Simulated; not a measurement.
# Sc3AlP: one candidate of a structure search, part 2 of 2

Where does this trial cell of Sc3AlP go when cell and atoms are let free?

DFT PBE, scalar-relativistic, plane waves, PAW.

## 4. Spin check on a coarse mesh

input.yaml reads:

```yaml
crystal:
  lattice:
    - [4.8549514274, 0.0, 0.0]
    - [0.0, 4.8549514274, 0.0]
    - [0.0, 0.0, 4.8549514274]
  atoms:
    - { symbol: Sc, position: [0.0, 0.5, 0.5], spin: 1.0 }
    - { symbol: Sc, position: [0.5, 0.0, 0.5], spin: 1.0 }
    - { symbol: Sc, position: [0.5, 0.5, 0.0], spin: 1.0 }
    - { symbol: Al, position: [0.0, 0.0, 0.0] }
    - { symbol: P, position: [0.5, 0.5, 0.5] }
basis:
  ecutwfc: 420
kpoints:
  mp_grid: { grid: [4, 4, 4] }
hamiltonian:
  xc: pbe
scf:
  occupations: { method: gaussian, width: 0.1 }
  lower_state_search: "off"
output:
  forces: true
  stress: true
  eigenvalues: true
  populations: true
magnetization:
  spin_polarized: true
```

On the command line:

```
$ dft run input.yaml --threads 1 --pin off --max-ram 2560MiB --backend cpu --events-out ev --progress --plain --runs-dir out
```

The log of the run, cut to the lines that bear on the results:

```text
[...]
SCF converged after 15 iterations
Magnetization: 0.0000 μB (20.5000 up, 20.5000 down)
Absolute magnetization: 0.0000 μB (∫|ρ↑−ρ↓|, with the PAW one-centre terms)
Spin contamination: 0.0000 ħ² per cell (⟨S²⟩ above its minimum at these occupations)
Per-site moments (μB) at R_I (Å): [(3.7657030704281454e-7, 1.00133373190125), (3.765703071575089e-7, 1.00133373190125), (3.7657030695429685e-7, 1.00133373190125), (-1.945601320635005e-6, 1.4160997441164123), (2.47233009639064e-7, 1.00133373190125)]
Free energy (F): -7703.736739 eV
[...]
E sigma→0 (E₀):  -7703.729580 eV
Entropy (-TS):   -0.014318 eV (-2.864 meV/atom)
Fermi energy:    8.064514 eV
[...]
--- Forces (eV/Å), atoms counted from 1 ---
  atom   1  Sc     0.00000000    -0.00000000     0.00000000
  atom   2  Sc     0.00000000    -0.00000000     0.00000000
  atom   3  Sc     0.00000000     0.00000000     0.00000000
  atom   4  Al    -0.00000000     0.00000000     0.00000000
  atom   5  P      0.00000000     0.00000000     0.00000000
[...]
--- Stress (GPa, compression-positive) ---
        0.207866      -0.000000       0.000000
       -0.000000       0.207866      -0.000000
        0.000000      -0.000000       0.207866
  P = ⅓ Tr σ = 0.2079 GPa (2.079 kbar)
--- Band table (eV; the first three rows and the last of 20) ---
  k-point 0 ↑: bands = ["-41.5241", "-41.4890", "-41.4890", "-20.2639", "-20.2639", "-20.2639", "-20.1416", "-20.1416", "-20.1416", "-20.0782", "-20.0782", "-20.0782", "-3.3105", "2.7746", "5.6415", "5.6415", "5.6415", "7.4378", "7.4378", "7.4378", "7.6400", "7.6400", "9.7791", "9.7791", [...]
--- Löwdin populations: 5 sites ---
  site symbol       q [e]    m [muB]
     0     Sc     10.4074     0.0000
     1     Sc     10.4074     0.0000
     2     Sc     10.4074     0.0000
     3     Al      4.0418    -0.0000
     4      P      5.4334     0.0000
  spilling = 0.007382 (of n_electrons = 41.000000)
```

Wall time 8.7 s (1 thread of Intel Xeon Platinum 8259CL at 2.50GHz (Skylake/Cascade Lake), shared host); peak memory 0.46 GiB.

Per atom:

```
atom  Löwdin electrons
 Sc1             10.41
 Sc2             10.41
 Sc3             10.41
 Al4              4.04
  P5              5.43
```

The Löwdin counts miss 0.30 of the 41 electrons, which the atomic orbitals do not span, so they are no charges.

The same cell is solved with trial moments on Sc. The largest site moment that stays is 0.00 μB and the cell's total 0.00 μB. The workflow keeps spin only above 0.25 μB on a site, so the next run goes without spin.

## 5. Full relaxation

The end of the coarse run is made exact in the group found at a tolerance of 0.06 Å and reduced to its primitive cell.

input.yaml reads:

```yaml
crystal:
  lattice:
    - [4.8549514274, 0.0, 0.0]
    - [0.0, 4.8549514274, 0.0]
    - [0.0, 0.0, 4.8549514274]
  atoms:
    - { symbol: Sc, position: [0.0, 0.5, 0.5] }
    - { symbol: Sc, position: [0.5, 0.0, 0.5] }
    - { symbol: Sc, position: [0.5, 0.5, 0.0] }
    - { symbol: Al, position: [0.0, 0.0, 0.0] }
    - { symbol: P, position: [0.5, 0.5, 0.5] }
basis:
  ecutwfc: 420
kpoints:
  mp_grid: { grid: [8, 8, 8] }
hamiltonian:
  xc: pbe
scf:
  occupations: { method: gaussian, width: 0.1 }
output:
  forces: true
  stress: true
  eigenvalues: true
relax:
  adjacent_minimum: "off"
  f_tol: 0.01
  max_steps: 80
  cell: { stress_tol: 0.05 }
```

On the command line:

```
$ dft run input.yaml --threads 1 --pin off --max-ram 2560MiB --backend cpu --events-out ev --progress --plain --runs-dir out
```

The log of the run, cut to the lines that bear on the results:

```text
Warning: RAYON_NUM_THREADS=1 ignored (pool sized by the plan → 1); use --threads N
[...]
Pseudopotentials: kind: paw
Pseudopotential: Sc, paw, valence charge 11, recommended cutoff 420 eV (normal), Sc.paw
Pseudopotential: Al, paw, valence charge 3, recommended cutoff 420 eV (normal), Al.paw
Pseudopotential: P, paw, valence charge 5, recommended cutoff 420 eV (normal), P.paw
Functional definition: PBE
[...]
Crystal: 5 atoms, lattice volume = 114.434 Å³
Basis set: ecut = 420 eV, 2205 PW (Γ), exchange–correlation on 72×72×72 points (8 copies of the dense FFT grid, shifted against one another)
Bands: 26, of which v1, the nominal top of the filled ones, is band 21 counted from 1 (20 counted from 0)
Symmetry: 48 space group operations
Space group: Pm-3m (ITA 221), of the structure as read, at distance tolerance 4.9e-5 Å
k-points: 35 of 512
[...]
       -0.008477      -0.000000       0.000000
       -0.000000      -0.008477       0.000000
        0.000000       0.000000      -0.008477
  P = ⅓ Tr σ = -0.0085 GPa (-0.085 kbar)
--- Band table (eV; the first three rows and the last of 35) ---
[... band rows left out ...]
[...]
--- Relaxed structure (2 steps of the walk, 2 accepted, 1 SCFs on fresh bases) ---
  F+E_penalty+E_count = -7703.72359700 eV   max|allowed force component| = 1.091e-29 eV/Å   (the final SCF, on the basis selected at the relaxed cell)
  cell:  # Å, volume = 114.7730 Å³
    - [4.859742516350531, 6.394689268473244e-35, -3.209883240645393e-35]
    - [6.394689268473244e-35, 4.859742516350531, -8.024708101613482e-36]
    - [-3.209883240645393e-35, -8.024708101613482e-36, 4.859742516350531]
  atoms:
    - { symbol: Sc, position: [4.545451712429438e-37, 0.5, 0.5] }
    - { symbol: Sc, position: [0.5, 1.7174576072531657e-37, 0.5] }
    - { symbol: Sc, position: [0.5, 0.5, 3.3574359239535586e-37] }
    - { symbol: Al, position: [4.5454517124294385e-37, -1.3817140148578124e-37, -5.94007894237938e-37] }
    - { symbol: P, position: [0.5, 0.5, 0.5] }
```

It took 24 s on 1 thread of Intel Xeon Platinum 8259CL at 2.50GHz (Skylake/Cascade Lake), shared host; peak memory 0.46 GiB.

Relaxation path:

| step | E - E(step 1) (eV/cell) | largest force component (eV/Å) | pressure (GPa) | volume (Å³) |
| --- | --- | --- | --- | --- |
| 1 | 0.0000 | 0.0000 | 0.21 | 114.43 |
| 2 | -0.0002 | 0.0000 | -0.01 | 114.77 |
| 3 | -0.0002 | 0.0000 | -0.01 | 114.77 |

Step 1 is the start. Step 3 repeats the geometry before it on a plane-wave basis chosen anew for that cell, so its energy need not be comparable with the rows above.

|  | before | after | change |
| --- | --- | --- | --- |
| a (Å) | 4.855 | 4.860 | +0.1 % |
| b (Å) | 4.855 | 4.860 | +0.1 % |
| c (Å) | 4.855 | 4.860 | +0.1 % |
| volume (Å³/atom) | 22.89 | 22.95 | +0.3 % |
| shortest distance (Å) | 2.427 | 2.430 | +0.1 % |
| space group (0.01 Å) | Pm-3m | Pm-3m | same |

The run keeps the 48 symmetry operations of the start, so it could not have lowered the symmetry.

## 6. Outcome

What follows sums up all 2 parts. Changes of volume or cell count from the first structure of part 1.

| quantity | value |
| --- | --- |
| symmetry at the end (tolerance 0.05 Å) | space group Pm-3m (No. 221) |
| conventional cell | a = 4.860 Å, b = 4.860 Å, c = 4.860 Å, α = 90.00°, β = 90.00°, γ = 90.00° |
| volume | 22.95 Å³/atom |
| energy over the elements, black P | -0.62 eV/atom |
| gap on the mesh | none (metal) |

**Reading.** The space group Pm-3m (No. 221) is kept, and the volume per atom grows by 24.3 % from the first guess. It lies below the elements, which doesn't yet make it stable: competing phases were not computed in this session. No finished test with a distortion of lower symmetry is shown, so the end may be a saddle point. Other magnetic orders were not searched.
